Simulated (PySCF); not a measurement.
# VH₆S₆ (-3): ligand-field states

Aim: compute the ligand-field states of VH₆S₆ (-3).

Computed with PySCF 2.14.0 and routines of our own; the level stands in each step. Atoms count from 0.

### Step 1. The system as given

13 atoms, charge -3, states of the metal's open shell are computed; geometry from: model geometry, bond lengths from ionic radii.

### Step 2. Ligand-field states: state-averaged CASSCF in water

What the job is given:

```
{"job": {"kind": "lf", "basis": {"metal": "x2c-TZVPall", "ligand": "x2c-SVPall"}, "nevpt": true, "solvent": "water"}, "charge": -3, "metal": "V", "open_shell": "d2"}
V      0.000000     0.000000     0.000000
S      0.000000     0.000000     2.380000
H      1.320000     0.000000     2.630000
S      0.000000     0.000000    -2.380000
H     -1.320000     0.000000    -2.630000
S      2.380000     0.000000     0.000000
H      2.630000     1.320000     0.000000
S     -2.380000     0.000000     0.000000
H     -2.630000    -1.320000     0.000000
S      0.000000     2.380000     0.000000
H      0.000000     2.630000     1.320000
S     -0.000000    -2.380000     0.000000
H     -0.000000    -2.630000    -1.320000
```

Method: state-averaged CASSCF of the metal d shell, SC-NEVPT2 on the averaged canonical orbitals, state-interaction spin-orbit coupling.

The run is started by

```bash
$ OMP_NUM_THREADS=1 python lf_run.py task.json out
```

The driver reads the jobs from task.json and runs them one after another.

Output:

```text
basis functions 186, electrons 128, active (2e, 5o)
stage 1: DIIS on the effective Fock matrix, level shift 0.30
cycle   1  E = -3341.3093388940  dE = -3.341e+03  max|g| = 1.105e+00
cycle   2  E = -3337.3290978279  dE =  3.980e+00  max|g| = 2.540e+00
cycle   3  E = -3338.5068915267  dE = -1.178e+00  max|g| = 2.616e+00
cycle   4  E = -3342.6954364901  dE = -4.189e+00  max|g| = 2.647e-01
cycle   5  E = -3342.7193642542  dE = -2.393e-02  max|g| = 5.155e-01
cycle   6  E = -3342.7555246870  dE = -3.616e-02  max|g| = 4.874e-01
cycle   7  E = -3342.8340650230  dE = -7.854e-02  max|g| = 2.758e-01
cycle   8  E = -3342.8747343037  dE = -4.067e-02  max|g| = 7.242e-02
cycle   9  E = -3342.8807860994  dE = -6.052e-03  max|g| = 2.059e-02
cycle  10  E = -3342.8815691319  dE = -7.830e-04  max|g| = 2.228e-02
[... 3 cycles left out ...]
cycle  14  E = -3342.8823319093  dE =  1.227e-05  max|g| = 5.776e-03
cycle  15  E = -3342.8823402843  dE = -8.375e-06  max|g| = 5.835e-03
cycle  16  E = -3342.8823351347  dE =  5.150e-06  max|g| = 6.388e-03
cycle  17  E = -3342.8823289726  dE =  6.162e-06  max|g| = 6.120e-03
cycle  18  E = -3342.8822902218  dE =  3.875e-05  max|g| = 7.450e-03
cycle  19  E = -3342.8821990903  dE =  9.113e-05  max|g| = 9.735e-03
cycle  20  E = -3342.8819855790  dE =  2.135e-04  max|g| = 1.585e-02
cycle  21  E = -3342.8814466278  dE =  5.390e-04  max|g| = 2.737e-02
cycle  22  E = -3342.8801205333  dE =  1.326e-03  max|g| = 4.689e-02
cycle  23  E = -3342.8765484812  dE =  3.572e-03  max|g| = 7.843e-02
stage 2: quasi-Newton rotations from the point of smallest gradient
cycle  25  E = -3342.8823714328  dE = -3.952e-05  max|g| = 4.792e-03
cycle  26  E = -3342.8823938508  dE = -2.242e-05  max|g| = 9.160e-04
cycle  27  E = -3342.8823951773  dE = -1.327e-06  max|g| = 2.438e-04
cycle  28  E = -3342.8823953978  dE = -2.205e-07  max|g| = 4.163e-05
cycle  29  E = -3342.8823954061  dE = -8.357e-09  max|g| = 1.516e-05
cycle  30  E = -3342.8823954075  dE = -1.387e-09  max|g| = 3.433e-06
converged average energy = -3342.8823954075

 mult deg   label        CASSCF/cm-1   NEVPT2/cm-1
   3   1   3Ag                 0.0           0.0
   3   2   3Eg                38.8          61.3
   1   2   1Eg             12750.2       10661.7
   1   1   1Ag             12852.0       10785.6
   1   2   1Eg             13163.1       10935.1
   3   1   3Ag             14715.6       17944.5
   3   2   3Eg             14798.9       18034.5
   1   1   1Ag             27157.7       23617.7
   3   1   3Ag             26099.2       26087.3
   3   2   3Eg             26280.5       26246.7
   1   1   1Ag             28422.9       29296.4
   1   2   1Eg             28451.0       29341.5
   1   1   1Ag             31367.3       32081.0
   1   2   1Eg             31458.1       32178.2
   3   1   3Ag             31322.8       37359.7
   1   2   1Eg             44501.6       48178.6
   1   1   1Ag             61823.4       59377.9

spin-orbit levels / cm-1
      0.00  x1  3Ag 0.74 3Eg 0.26
      5.64  x2  3Ag 0.62 3Eg 0.38
     38.55  x2  3Eg 1.00
    249.93  x2  3Eg 0.63 3Ag 0.37
    279.60  x1  3Eg 1.00
    376.64  x1  3Eg 0.74 3Ag 0.26
  10756.40  x2  1Eg 1.00
  10880.11  x1  1Ag 1.00
  11035.60  x2  1Eg 1.00
  18002.52  x1  3Ag 0.67 3Eg 0.33
  18032.21  x2  3Ag 0.87 3Eg 0.13
  18094.34  x1  3Eg 1.00
  18133.32  x1  3Eg 0.67 3Ag 0.33
  18155.27  x2  3Eg 0.87 3Ag 0.13
  18182.74  x2  3Eg 1.00
  23710.32  x1  1Ag 1.00
  26125.66  x1  3Ag 0.70 3Eg 0.29
  26160.84  x2  3Ag 0.87 3Eg 0.13
  26274.95  x1  3Eg 1.00
  26341.85  x1  3Eg 0.71 3Ag 0.29
  26376.73  x2  3Eg 0.87 3Ag 0.13
  26420.43  x2  3Eg 1.00
  29400.03  x1  1Ag 1.00
  29444.60  x2  1Eg 1.00
  32183.89  x1  1Ag 1.00
  32281.04  x2  1Eg 1.00
  37467.34  x1  3Ag 1.00
  37467.53  x2  3Ag 1.00
  48282.82  x2  1Eg 1.00
  59483.37  x1  1Ag 1.00
```

It took 24 s on 1 thread of AMD EPYC 9R14, shared host; peak memory 0.52 GiB.

Warnings kept with the result: strongly covalent, metal-shell active space is small for this complex.

Key values:

```
             quantity     value
spin-orbit constant ζ  172 cm⁻¹
```

Powder susceptibility:

```
T (K)  χT (cm³ K/mol)  μ(eff)
    2           0.086    0.83
    5           0.154    1.11
   10           0.187    1.22
   20           0.223    1.33
   30           0.254    1.43
   50           0.321    1.60
   75           0.408    1.80
  100           0.493    1.99
  150           0.648    2.28
  200           0.770    2.48
  250           0.864    2.63
  300           0.936    2.74
```

### Step 3. Ligand-field states: state-averaged CASSCF (bond length × 0.92) in water

What the job is given:

```
{"job": {"kind": "lf", "basis": {"metal": "x2c-TZVPall", "ligand": "x2c-SVPall"}, "nevpt": true, "solvent": "water", "reuse": true}, "charge": -3, "metal": "V", "open_shell": "d2"}
V      0.000000     0.000000     0.000000
S      0.000000     0.000000     2.189600
H      1.320000     0.000000     2.439600
S      0.000000     0.000000    -2.189600
H     -1.320000     0.000000    -2.439600
S      2.189600     0.000000     0.000000
H      2.439600     1.320000     0.000000
S     -2.189600     0.000000     0.000000
H     -2.439600    -1.320000     0.000000
S      0.000000     2.189600     0.000000
H      0.000000     2.439600     1.320000
S     -0.000000    -2.189600     0.000000
H     -0.000000    -2.439600    -1.320000
```

With the program's defaults for keys left out, this is: state-averaged CASSCF of the metal d shell, SC-NEVPT2 on the averaged canonical orbitals, state-interaction spin-orbit coupling.

Output:

```text
basis functions 186, electrons 128, active (2e, 5o)
start from the orbitals of the previous structure
stage 1: DIIS on the effective Fock matrix, level shift 0.30
cycle   1  E = -3335.5289541658  dE = -3.336e+03  max|g| = 5.033e+00
cycle   2  E = -3337.3747673199  dE = -1.846e+00  max|g| = 2.171e+00
cycle   3  E = -3338.5486193002  dE = -1.174e+00  max|g| = 2.383e+00
cycle   4  E = -3342.2728992661  dE = -3.724e+00  max|g| = 4.584e-01
cycle   5  E = -3342.6039713737  dE = -3.311e-01  max|g| = 2.973e-01
cycle   6  E = -3342.6692212595  dE = -6.525e-02  max|g| = 9.707e-02
cycle   7  E = -3342.6827930645  dE = -1.357e-02  max|g| = 3.797e-02
cycle   8  E = -3342.6864373360  dE = -3.644e-03  max|g| = 2.379e-02
cycle   9  E = -3342.6876362679  dE = -1.199e-03  max|g| = 9.403e-03
cycle  10  E = -3342.6878331549  dE = -1.969e-04  max|g| = 1.087e-02
cycle  11  E = -3342.6879560985  dE = -1.229e-04  max|g| = 6.774e-03
cycle  12  E = -3342.6879833594  dE = -2.726e-05  max|g| = 5.363e-03
cycle  13  E = -3342.6879947697  dE = -1.141e-05  max|g| = 4.990e-03
cycle  14  E = -3342.6880131505  dE = -1.838e-05  max|g| = 3.455e-03
cycle  15  E = -3342.6880229716  dE = -9.821e-06  max|g| = 2.160e-03
cycle  16  E = -3342.6880240090  dE = -1.037e-06  max|g| = 2.066e-03
cycle  17  E = -3342.6880245937  dE = -5.847e-07  max|g| = 1.789e-03
cycle  18  E = -3342.6880247447  dE = -1.509e-07  max|g| = 1.960e-03
cycle  19  E = -3342.6880246387  dE =  1.060e-07  max|g| = 1.942e-03
cycle  20  E = -3342.6880245936  dE =  4.509e-08  max|g| = 1.922e-03
cycle  21  E = -3342.6880248670  dE = -2.735e-07  max|g| = 1.868e-03
cycle  22  E = -3342.6880252362  dE = -3.692e-07  max|g| = 1.813e-03
cycle  23  E = -3342.6880262047  dE = -9.685e-07  max|g| = 1.575e-03
cycle  24  E = -3342.6880269265  dE = -7.218e-07  max|g| = 1.619e-03
cycle  25  E = -3342.6880273535  dE = -4.270e-07  max|g| = 1.418e-03
cycle  26  E = -3342.6880273426  dE =  1.085e-08  max|g| = 1.431e-03
stage 2: quasi-Newton rotations from the point of smallest gradient
cycle  28  E = -3342.6880282989  dE = -9.454e-07  max|g| = 1.005e-03
cycle  29  E = -3342.6880292852  dE = -9.863e-07  max|g| = 2.248e-04
cycle  30  E = -3342.6880293413  dE = -5.611e-08  max|g| = 6.912e-05
cycle  31  E = -3342.6880293522  dE = -1.087e-08  max|g| = 1.037e-05
cycle  32  E = -3342.6880293526  dE = -3.652e-10  max|g| = 3.371e-06
converged average energy = -3342.6880293526

 mult deg   label        CASSCF/cm-1   NEVPT2/cm-1
   3   1   3Ag                 0.0           0.0
   3   2   3Eg               126.3         213.3
   1   2   1Eg             11437.0        9353.8
   1   1   1Ag             11624.0        9609.0
   1   2   1Eg             11857.6        9708.2
   1   1   1Ag             26145.2       21148.6
   3   1   3Ag             22769.3       27054.3
   3   2   3Eg             22861.8       27161.7
   3   1   3Ag             32791.3       34013.0
   3   2   3Eg             32850.2       34033.3
   1   1   1Ag             34559.3       36632.3
   1   2   1Eg             34668.0       36781.3
   1   1   1Ag             37652.3       39321.9
   1   2   1Eg             37754.3       39443.5
   3   1   3Ag             47476.5       55282.4
   1   2   1Eg             59304.5       64752.2
   1   1   1Ag             73292.9       73681.8

spin-orbit levels / cm-1
      0.00  x1  3Ag 0.87 3Eg 0.13
     13.89  x2  3Ag 0.86 3Eg 0.14
    164.45  x2  3Eg 1.00
    307.96  x2  3Eg 0.86 3Ag 0.14
    371.27  x1  3Eg 1.00
    424.06  x1  3Eg 0.87 3Ag 0.13
   9409.30  x2  1Eg 1.00
   9664.43  x1  1Ag 1.00
   9765.41  x2  1Eg 1.00
  21204.77  x1  1Ag 1.00
  27078.85  x1  3Ag 0.75 3Eg 0.25
  27098.65  x2  3Ag 0.90 3Eg 0.10
  27177.61  x1  3Eg 1.00
  27208.81  x1  3Eg 0.75 3Ag 0.25
  27231.90  x2  3Eg 0.90 3Ag 0.10
  27260.20  x2  3Eg 1.00
  33963.06  x1  3Eg 0.61 3Ag 0.39
  34019.35  x2  3Ag 0.58 3Eg 0.42
  34029.88  x1  3Eg 1.00
  34133.45  x1  3Ag 0.61 3Eg 0.39
  34140.49  x2  3Eg 0.61 3Ag 0.39
  34149.89  x2  3Eg 0.97 3Ag 0.03
  36693.63  x1  1Ag 1.00
  36842.22  x2  1Eg 1.00
  39380.28  x1  1Ag 1.00
  39501.93  x2  1Eg 1.00
  55342.44  x3  3Ag 1.00
  64811.20  x2  1Eg 1.00
  73741.31  x1  1Ag 1.00
```

Wall time 21 s (1 thread of AMD EPYC 9R14, shared host); peak memory 0.59 GiB.

Warnings kept with the result: strongly covalent, metal-shell active space is small for this complex.

From this job:

```
             quantity     value
spin-orbit constant ζ  158 cm⁻¹
```

Powder susceptibility:

```
T (K)  χT (cm³ K/mol)  μ(eff)
    2           0.086    0.83
   20           0.464    1.93
  100           0.650    2.28
  300           0.961    2.77
```

### Step 4. Ligand-field states: state-averaged CASSCF (bond length × 0.95) in water

What the job is given:

```
{"job": {"kind": "lf", "basis": {"metal": "x2c-TZVPall", "ligand": "x2c-SVPall"}, "nevpt": true, "solvent": "water", "reuse": true}, "charge": -3, "metal": "V", "open_shell": "d2"}
V      0.000000     0.000000     0.000000
S      0.000000     0.000000     2.261000
H      1.320000     0.000000     2.511000
S      0.000000     0.000000    -2.261000
H     -1.320000     0.000000    -2.511000
S      2.261000     0.000000     0.000000
H      2.511000     1.320000     0.000000
S     -2.261000     0.000000     0.000000
H     -2.511000    -1.320000     0.000000
S      0.000000     2.261000     0.000000
H      0.000000     2.511000     1.320000
S     -0.000000    -2.261000     0.000000
H     -0.000000    -2.511000    -1.320000
```

Method: state-averaged CASSCF of the metal d shell, SC-NEVPT2 on the averaged canonical orbitals, state-interaction spin-orbit coupling.

Output:

```text
basis functions 186, electrons 128, active (2e, 5o)
start from the orbitals of the previous structure
stage 1: DIIS on the effective Fock matrix, level shift 0.30
cycle   1  E = -3341.2344732887  dE = -3.341e+03  max|g| = 2.848e+00
cycle   2  E = -3342.7023745391  dE = -1.468e+00  max|g| = 3.007e-01
cycle   3  E = -3342.7698014771  dE = -6.743e-02  max|g| = 5.706e-02
cycle   4  E = -3342.7786939379  dE = -8.892e-03  max|g| = 2.780e-02
cycle   5  E = -3342.7803171325  dE = -1.623e-03  max|g| = 1.659e-02
cycle   6  E = -3342.7808498569  dE = -5.327e-04  max|g| = 9.673e-03
cycle   7  E = -3342.7810766722  dE = -2.268e-04  max|g| = 6.315e-03
cycle   8  E = -3342.7811248892  dE = -4.822e-05  max|g| = 6.234e-03
cycle   9  E = -3342.7811460203  dE = -2.113e-05  max|g| = 6.884e-03
cycle  10  E = -3342.7811674687  dE = -2.145e-05  max|g| = 5.883e-03
cycle  11  E = -3342.7811711951  dE = -3.726e-06  max|g| = 6.098e-03
cycle  12  E = -3342.7811669059  dE =  4.289e-06  max|g| = 6.144e-03
cycle  13  E = -3342.7811633719  dE =  3.534e-06  max|g| = 6.269e-03
cycle  14  E = -3342.7811604625  dE =  2.909e-06  max|g| = 6.563e-03
cycle  15  E = -3342.7811561847  dE =  4.278e-06  max|g| = 7.224e-03
cycle  16  E = -3342.7811521925  dE =  3.992e-06  max|g| = 8.437e-03
cycle  17  E = -3342.7811416427  dE =  1.055e-05  max|g| = 1.001e-02
cycle  18  E = -3342.7811248053  dE =  1.684e-05  max|g| = 1.171e-02
cycle  19  E = -3342.7811399259  dE = -1.512e-05  max|g| = 1.083e-02
cycle  20  E = -3342.7811123707  dE =  2.756e-05  max|g| = 1.388e-02
cycle  21  E = -3342.7810613869  dE =  5.098e-05  max|g| = 1.748e-02
cycle  22  E = -3342.7809826417  dE =  7.875e-05  max|g| = 2.190e-02
cycle  23  E = -3342.7808331780  dE =  1.495e-04  max|g| = 2.845e-02
cycle  24  E = -3342.7805640176  dE =  2.692e-04  max|g| = 3.743e-02
cycle  25  E = -3342.7801100742  dE =  4.539e-04  max|g| = 4.865e-02
cycle  26  E = -3342.7792631407  dE =  8.469e-04  max|g| = 6.426e-02
stage 2: quasi-Newton rotations from the point of smallest gradient
cycle  28  E = -3342.7812050124  dE = -3.754e-05  max|g| = 2.599e-03
cycle  29  E = -3342.7812127157  dE = -7.703e-06  max|g| = 1.517e-03
cycle  30  E = -3342.7812151203  dE = -2.405e-06  max|g| = 3.003e-04
cycle  31  E = -3342.7812153201  dE = -1.998e-07  max|g| = 6.640e-05
cycle  32  E = -3342.7812153383  dE = -1.822e-08  max|g| = 3.028e-05
cycle  33  E = -3342.7812153395  dE = -1.201e-09  max|g| = 5.839e-06
converged average energy = -3342.7812153395

 mult deg   label        CASSCF/cm-1   NEVPT2/cm-1
   3   1   3Ag                 0.0           0.0
   3   2   3Eg                88.2         146.4
   1   2   1Eg             12027.8        9931.9
   1   1   1Ag             12178.9       10129.8
   1   2   1Eg             12418.3       10233.5
   1   1   1Ag             26800.1       22341.9
   3   1   3Ag             19304.2       23174.2
   3   2   3Eg             19391.7       23273.1
   3   1   3Ag             29901.5       30629.6
   3   2   3Eg             30014.9       30712.9
   1   1   1Ag             31916.1       33511.2
   1   2   1Eg             31991.2       33616.3
   1   1   1Ag             34973.5       36267.2
   1   2   1Eg             35069.2       36376.9
   3   1   3Ag             40550.5       47673.8
   1   2   1Eg             52973.3       57739.5
   1   1   1Ag             68235.4       67555.1

spin-orbit levels / cm-1
      0.00  x1  3Ag 0.82 3Eg 0.18
     12.61  x2  3Ag 0.78 3Eg 0.22
    106.36  x2  3Eg 1.00
    274.15  x2  3Eg 0.78 3Ag 0.22
    327.54  x1  3Eg 1.00
    396.69  x1  3Eg 0.82 3Ag 0.18
  10002.56  x2  1Eg 1.00
  10200.37  x1  1Ag 1.00
  10306.83  x2  1Eg 1.00
  22413.18  x1  1Ag 1.00
  23210.36  x1  3Ag 0.71 3Eg 0.29
  23233.80  x2  3Ag 0.89 3Eg 0.11
  23304.44  x1  3Eg 1.00
  23339.86  x1  3Eg 0.71 3Ag 0.29
  23362.22  x2  3Eg 0.89 3Ag 0.11
  23390.28  x2  3Eg 1.00
  30619.94  x1  3Ag 0.55 3Eg 0.45
  30667.42  x2  3Ag 0.77 3Eg 0.23
  30720.74  x1  3Eg 1.00
  30801.41  x1  3Eg 0.55 3Ag 0.45
  30822.19  x2  3Eg 0.77 3Ag 0.23
  30850.84  x2  3Eg 1.00
  33588.50  x1  1Ag 1.00
  33693.25  x2  1Eg 1.00
  36342.03  x1  1Ag 1.00
  36451.82  x2  1Eg 1.00
  47751.12  x1  3Ag 1.00
  47751.15  x2  3Ag 1.00
  57815.23  x2  1Eg 1.00
  67631.61  x1  1Ag 1.00
```

Wall time 26 s (1 thread of AMD EPYC 9R14, shared host); peak memory 0.6 GiB.

Warnings kept with the result: strongly covalent, metal-shell active space is small for this complex.

Key values:

```
             quantity     value
spin-orbit constant ζ  164 cm⁻¹
```

Powder susceptibility:

```
T (K)  χT (cm³ K/mol)  μ(eff)
    2           0.070    0.75
   20           0.356    1.69
  100           0.574    2.14
  300           0.950    2.76
```

### Step 5. Ligand-field states: state-averaged CASSCF (bond length × 0.98) in water

What the job is given:

```
{"job": {"kind": "lf", "basis": {"metal": "x2c-TZVPall", "ligand": "x2c-SVPall"}, "nevpt": true, "solvent": "water", "reuse": true}, "charge": -3, "metal": "V", "open_shell": "d2"}
V      0.000000     0.000000     0.000000
S      0.000000     0.000000     2.332400
H      1.320000     0.000000     2.582400
S      0.000000     0.000000    -2.332400
H     -1.320000     0.000000    -2.582400
S      2.332400     0.000000     0.000000
H      2.582400     1.320000     0.000000
S     -2.332400     0.000000     0.000000
H     -2.582400    -1.320000     0.000000
S      0.000000     2.332400     0.000000
H      0.000000     2.582400     1.320000
S     -0.000000    -2.332400     0.000000
H     -0.000000    -2.582400    -1.320000
```

With the program's defaults for keys left out, this is: state-averaged CASSCF of the metal d shell, SC-NEVPT2 on the averaged canonical orbitals, state-interaction spin-orbit coupling.

Output:

```text
basis functions 186, electrons 128, active (2e, 5o)
start from the orbitals of the previous structure
stage 1: DIIS on the effective Fock matrix, level shift 0.30
cycle   1  E = -3341.7033376156  dE = -3.342e+03  max|g| = 2.214e+00
cycle   2  E = -3342.7855874929  dE = -1.082e+00  max|g| = 2.419e-01
cycle   3  E = -3342.8389583780  dE = -5.337e-02  max|g| = 6.207e-02
cycle   4  E = -3342.8433964051  dE = -4.438e-03  max|g| = 5.556e-02
cycle   5  E = -3342.8466002205  dE = -3.204e-03  max|g| = 3.231e-02
cycle   6  E = -3342.8484138883  dE = -1.814e-03  max|g| = 1.511e-02
cycle   7  E = -3342.8478589509  dE =  5.549e-04  max|g| = 2.831e-02
cycle   8  E = -3342.8468842189  dE =  9.747e-04  max|g| = 4.075e-02
cycle   9  E = -3342.8446741792  dE =  2.210e-03  max|g| = 5.940e-02
cycle  10  E = -3342.8414579559  dE =  3.216e-03  max|g| = 8.001e-02
cycle  11  E = -3342.8346244135  dE =  6.834e-03  max|g| = 1.146e-01
cycle  12  E = -3342.8223078746  dE =  1.232e-02  max|g| = 1.667e-01
cycle  13  E = -3342.7980980677  dE =  2.421e-02  max|g| = 2.286e-01
cycle  14  E = -3342.7435465792  dE =  5.455e-02  max|g| = 3.522e-01
cycle  15  E = -3342.5992749870  dE =  1.443e-01  max|g| = 6.391e-01
stage 2: quasi-Newton rotations from the point of smallest gradient
cycle  17  E = -3342.8489429033  dE = -5.290e-04  max|g| = 9.321e-03
cycle  18  E = -3342.8490327738  dE = -8.987e-05  max|g| = 4.924e-03
cycle  19  E = -3342.8490582490  dE = -2.548e-05  max|g| = 6.710e-04
cycle  20  E = -3342.8490592900  dE = -1.041e-06  max|g| = 1.815e-04
cycle  21  E = -3342.8490594726  dE = -1.826e-07  max|g| = 6.534e-05
cycle  22  E = -3342.8490594869  dE = -1.435e-08  max|g| = 2.063e-05
cycle  23  E = -3342.8490594886  dE = -1.694e-09  max|g| = 3.928e-06
converged average energy = -3342.8490594886

 mult deg   label        CASSCF/cm-1   NEVPT2/cm-1
   3   1   3Ag                 0.0           0.0
   3   2   3Eg                56.8          91.2
   1   2   1Eg             12495.5       10400.1
   1   1   1Ag             12615.9       10550.9
   1   2   1Eg             12890.9       10676.4
   3   1   3Ag             16387.8       19859.0
   3   2   3Eg             16472.4       19951.8
   1   1   1Ag             27108.8       23206.1
   3   1   3Ag             27479.5       27744.7
   3   2   3Eg             27636.3       27876.3
   1   1   1Ag             29690.5       30837.0
   1   2   1Eg             29736.5       30903.7
   1   1   1Ag             32687.9       33620.6
   1   2   1Eg             32780.2       33721.0
   3   1   3Ag             34694.5       41145.6
   1   2   1Eg             47599.1       51691.3
   1   1   1Ag             64103.7       62343.3

spin-orbit levels / cm-1
      0.00  x1  3Ag 0.77 3Eg 0.23
      8.95  x2  3Ag 0.68 3Eg 0.32
     61.53  x2  3Eg 1.00
    255.55  x2  3Eg 0.68 3Ag 0.32
    295.20  x1  3Eg 1.00
    381.34  x1  3Eg 0.77 3Ag 0.23
  10485.89  x2  1Eg 1.00
  10636.55  x1  1Ag 1.00
  10766.40  x2  1Eg 1.00
  19908.22  x1  3Ag 0.68 3Eg 0.32
  19935.33  x2  3Ag 0.87 3Eg 0.13
  20000.06  x1  3Eg 1.00
  20038.30  x1  3Eg 0.68 3Ag 0.32
  20060.24  x2  3Eg 0.87 3Ag 0.13
  20087.96  x2  3Eg 1.00
  23292.03  x1  1Ag 1.00
  27764.53  x1  3Ag 0.66 3Eg 0.34
  27805.20  x2  3Ag 0.84 3Eg 0.16
  27896.52  x1  3Eg 1.00
  27966.96  x1  3Eg 0.66 3Ag 0.34
  27997.32  x2  3Eg 0.84 3Ag 0.16
  28036.15  x2  3Eg 1.00
  30930.44  x1  1Ag 1.00
  30996.81  x2  1Eg 1.00
  33712.52  x1  1Ag 1.00
  33812.96  x2  1Eg 1.00
  41241.24  x1  3Ag 1.00
  41241.33  x2  3Ag 1.00
  51784.43  x2  1Eg 1.00
  62437.42  x1  1Ag 1.00
```

Run time: 20 s. Hardware: 1 thread of AMD EPYC 9R14, shared host; peak memory 0.56 GiB.

Warnings kept with the result: strongly covalent, metal-shell active space is small for this complex.

Key values:

```
             quantity     value
spin-orbit constant ζ  169 cm⁻¹
```

Powder susceptibility:

```
T (K)  χT (cm³ K/mol)  μ(eff)
    2           0.070    0.75
   20           0.268    1.46
  100           0.518    2.04
  300           0.941    2.74
```

(Part 1 of 2 ends here.)
